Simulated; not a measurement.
# SnPbSe2: a trial structure relaxed, part 2 of 2

Where does this trial cell of SnPbSe2 go when cell and atoms are let free?

DFT PBE, scalar-relativistic, plane waves, PAW.

## Step 4: Final relaxation

The end of the coarse run is made exact in the group found at a tolerance of 0.06 Å and reduced to its primitive cell.

input.yaml reads:

```yaml
crystal:
  lattice:
    - [4.25805428, 0.0, 0.0]
    - [-2.12902714, 3.6875831771, 0.0]
    - [0.0, 0.0, 7.4873819301]
  atoms:
    - { symbol: Sn, position: [0.0, 0.0, 0.5] }
    - { symbol: Pb, position: [0.0, 0.0, 0.0] }
    - { symbol: Se, position: [0.3333333333, 0.6666666667, 0.2569576166] }
    - { symbol: Se, position: [0.6666666667, 0.3333333333, 0.7430423834] }
basis:
  ecutwfc: 420
kpoints:
  mp_grid: { grid: [12, 12, 6] }
hamiltonian:
  xc: pbe
scf:
  occupations: { method: gaussian, width: 0.1 }
output:
  forces: true
  stress: true
  eigenvalues: true
  write_density: true
  write_potential: true
  elf: true
  volumetric_format: npy
relax:
  adjacent_minimum: "off"
  f_tol: 0.01
  max_steps: 80
  cell: { stress_tol: 0.05 }
```

Command:

```sh
$ dft run input.yaml --threads 1 --pin off --max-ram 2560MiB --backend cpu --events-out ev --progress --plain --runs-dir out
```

Output (excerpt; [...] marks lines left out):

```text
Warning: RAYON_NUM_THREADS=1 ignored (pool sized by the plan → 1); use --threads N
[...]
Pseudopotentials: kind: paw
Pseudopotential: Sn, paw, valence charge 14, recommended cutoff 420 eV (normal), Sn.paw
Pseudopotential: Pb, paw, valence charge 14, recommended cutoff 420 eV (normal), Pb.paw
Pseudopotential: Se, paw, valence charge 16, recommended cutoff 420 eV (normal), Se.paw
Functional definition: PBE
[...]
Crystal: 4 atoms, lattice volume = 117.566 Å³
Basis set: ecut = 420 eV, 2311 PW (Γ), exchange–correlation on 60×60×108 points (8 copies of the dense FFT grid, shifted against one another)
Bands: 36, of which v1, the nominal top of the filled ones, is band 30 counted from 1 (29 counted from 0)
Symmetry: 12 space group operations
Space group: P-3m1 (ITA 164), of the structure as read, at distance tolerance 4.9e-5 Å
k-points: 100 of 864
[...]
        0.001000       0.000000      -0.000000
        0.000000       0.001000      -0.000000
       -0.000000      -0.000000      -0.000978
  P = ⅓ Tr σ = 0.0003 GPa (0.003 kbar)
--- Band table (eV; the first three rows and the last of 100) ---
[...]
--- Relaxed structure (3 steps of the walk, 3 accepted, 1 SCFs on fresh bases) ---
  F+E_penalty+E_count = -28870.55073911 eV   max|allowed force component| = 1.243e-3 eV/Å   (the final SCF, on the basis selected at the relaxed cell)
  cell:  # Å, volume = 117.6905 Å³
    - [4.2462607098226295, 0.0, 2.103996430400823e-18]
    - [-2.1231303549113147, 3.67736964579814, -1.0519982152004113e-18]
    - [3.6996768519667784e-18, -7.849551980827549e-34, 7.536978991007749]
  atoms:
    - { symbol: Sn, position: [1.925929944387236e-34, 7.670903868303507e-35, 0.5] }
    - { symbol: Pb, position: [1.4194080857736222e-34, 4.4066894562594623e-35, 3.6200977277748674e-21] }
    - { symbol: Se, position: [0.3333333333333333, 0.6666666666666667, 0.25714056340778446] }
    - { symbol: Se, position: [0.6666666666666667, 0.3333333333333333, 0.7428594365922155] }
```

Wall time 84 s (1 thread of Arm Neoverse V2, shared host); peak memory 0.61 GiB.

Relaxation path:

```
step  energy from step 1 (eV/cell)  largest force component (eV/Å)  pressure (GPa)  volume (Å³)
   1                        0.0000                          0.0075            0.12       117.57
   2                       -0.0008                          0.0040           -0.06       117.87
   3                       -0.0009                          0.0012            0.00       117.69
   4                       -0.0009                          0.0012            0.00       117.69
```

Step 1 is the start. Step 4 repeats the geometry before it on a plane-wave basis chosen anew for that cell, so its energy need not be comparable with the rows above.

|  | before | after | change |
| --- | --- | --- | --- |
| a (Å) | 4.258 | 4.246 | -0.3 % |
| b (Å) | 4.258 | 4.246 | -0.3 % |
| c (Å) | 7.487 | 7.537 | +0.7 % |
| volume (Å³/atom) | 29.39 | 29.42 | +0.1 % |
| shortest distance (Å) | 3.059 | 3.060 | 0.0 % |
| space group (0.01 Å) | P-3m1 | P-3m1 | same |

The run keeps the 12 symmetry operations of the start, so it could not have lowered the symmetry.

Density in a lattice plane of the grid's cell (edges 4.25 and 7.54 Å, at 0.000 of the third edge), which holds Sn and Pb.

Ten even steps from '0' (0.04 e/Å³) to '9' (16.47 e/Å³):
```
32100000000012
10000000000000
00000000000000
00000000000000
00000000000000
00000000000000
00000000000000
10000000000000
53100000000013
96200000000026
53100000000013
10000000000000
00000000000000
00000000000000
00000000000000
00000000000000
00000000000000
10000000000000
32100000000012
64100000000014
```
Columns run along the first of these edges and rows up along the second, over one cell in 14 and 20 even steps from the bottom left corner. Atoms in the plane (fractional): Sn at (0.00, 0.50), Pb at (0.00, 0.00).

ELF in the same plane.

Ten even steps from '0' (0.00) to '9' (0.72):
```
01454211124541
55543223223455
54322467642234
21124799974211
01125899985211
22224799974222
44333577753334
44443334333444
01344211124431
00244210124420
01344211124431
44443334333444
44333577753334
22224799974222
01125899985211
21124799974211
54322467642234
55543223223455
01454211124541
00354210124530
```
Columns run along the first of these edges and rows up along the second, over one cell in 14 and 20 even steps from the bottom left corner. Atoms in the plane (fractional): Sn at (0.00, 0.50), Pb at (0.00, 0.00).

Both are smooth fields of the valence electrons: close to the nuclei they are not physical.

Outside the cores ELF peaks at 0.80 in the shell around Se, 0.9 Å from Se.

## Step 5: Variant: ecutwfc 550 eV

input.yaml reads:

```yaml
crystal:
  lattice:
    - [4.2462607098, 0.0, 0.0]
    - [-2.1231303549, 3.6773696458, 0.0]
    - [0.0, 0.0, 7.536978991]
  atoms:
    - { symbol: Sn, position: [0.0, 0.0, 0.5] }
    - { symbol: Pb, position: [0.0, 0.0, 0.0] }
    - { symbol: Se, position: [0.3333333333, 0.6666666667, 0.2571405634] }
    - { symbol: Se, position: [0.6666666667, 0.3333333333, 0.7428594366] }
basis:
  ecutwfc: "550 eV"
kpoints:
  mp_grid: { grid: [12, 12, 6] }
hamiltonian:
  xc: pbe
scf:
  occupations: { method: gaussian, width: 0.1 }
output:
  forces: true
  eigenvalues: true
  stress: true
```

Command:

```sh
$ dft run input.yaml --threads 1 --pin off --max-ram 2560MiB --backend cpu --events-out ev --progress --plain --runs-dir out
```

Output (excerpt; [...] marks lines left out):

```text
Warning: RAYON_NUM_THREADS=1 ignored (pool sized by the plan → 1); use --threads N
[...]
Pseudopotentials: kind: paw
Pseudopotential: Sn, paw, valence charge 14, recommended cutoff 420 eV (normal), Sn.paw
Pseudopotential: Pb, paw, valence charge 14, recommended cutoff 420 eV (normal), Pb.paw
Pseudopotential: Se, paw, valence charge 16, recommended cutoff 420 eV (normal), Se.paw
Functional definition: PBE
[...]
Crystal: 4 atoms, lattice volume = 117.690 Å³
Basis set: ecut = 550 eV, 3443 PW (Γ), exchange–correlation on 72×72×120 points (8 copies of the dense FFT grid, shifted against one another)
Bands: 36, of which v1, the nominal top of the filled ones, is band 30 counted from 1 (29 counted from 0)
Symmetry: 12 space group operations
Space group: P-3m1 (ITA 164), of the structure as read, at distance tolerance 4.9e-5 Å
k-points: 100 of 864
[...]
SCF iter   1: F=—  HF=-28870.554758 eV  |F-HF|=—  |Δ(HF+E_count)|=         —  Δρ=1.12e-3  dr2=4.28e-3  ethr=1.77e-3  ⟨swp⟩=7.3  Hψ=14814  notcnv=0
[...]
SCF iter   7: F=-28870.552989 eV  HF=-28870.552989 eV  |F-HF|=4.05e-8  |Δ(HF+E_count)|=   4.47e-7  Δρ=7.07e-6  dr2=8.56e-8  ethr=1.67e-10  ⟨swp⟩=7.5  Hψ=17864  notcnv=0
[...]
SCF converged after 7 iterations
Free energy (F): -28870.552989 eV
[...]
E sigma→0 (E₀):  -28870.552303 eV
Entropy (-TS):   -0.001372 eV (-0.343 meV/atom)
Fermi energy:    8.663289 eV
[...]
--- Forces (eV/Å), atoms counted from 1 ---
  atom   1  Sn    -0.00000000     0.00000000     0.00000000
  atom   2  Pb     0.00000000     0.00000000     0.00000000
  atom   3  Se     0.00000000    -0.00000000     0.00167637
  atom   4  Se     0.00000000     0.00000000    -0.00167637
[...]
--- Stress (GPa, compression-positive) ---
       -0.001410      -0.000000       0.000000
       -0.000000      -0.001410       0.000000
        0.000000       0.000000      -0.004050
  P = ⅓ Tr σ = -0.0023 GPa (-0.023 kbar)
--- Band table (eV; the first three rows and the last of 100) ---
[...]
```

Run time: 24 s. Hardware: 1 thread of Arm Neoverse V2, shared host; peak memory 0.71 GiB.

```tsv
run	ending	energy change	pressure (GPa)	gap (eV)	force (eV/Å)	cycles	time
step 4	converged	0	0.0	0.00	0.00	-	84 s
variant	converged	-0.6 meV/atom	0.0	0.00	0.00	7	24 s
```

Changing the cutoff moves the energy by -0.6 meV/atom. More plane waves (550 against 420 eV) lower the energy, so the reference carries about that much basis error.

## Step 6: Outcome

This closing draws on all 2 parts. Changes of volume or cell count from the first structure of part 1.

| quantity | value |
| --- | --- |
| symmetry at the end (tolerance 0.05 Å) | space group P-3m1 (No. 164) |
| conventional cell | a = 4.246 Å, b = 4.246 Å, c = 7.537 Å, α = 90.00°, β = 90.00°, γ = 120.00° |
| volume | 29.42 Å³/atom |
| energy over the elements, grey Sn | -0.44 eV/atom |
| gap on the mesh | none (metal) |

In words: The space group P-3m1 (No. 164) is kept, and the volume per atom grows by 23.0 % from the first guess. It lies below the elements, which doesn't yet make it stable: competing phases were not computed in this session. No finished test with a distortion of lower symmetry is shown, so the end may be a saddle point. The runs treat Pb without spin-orbit coupling.
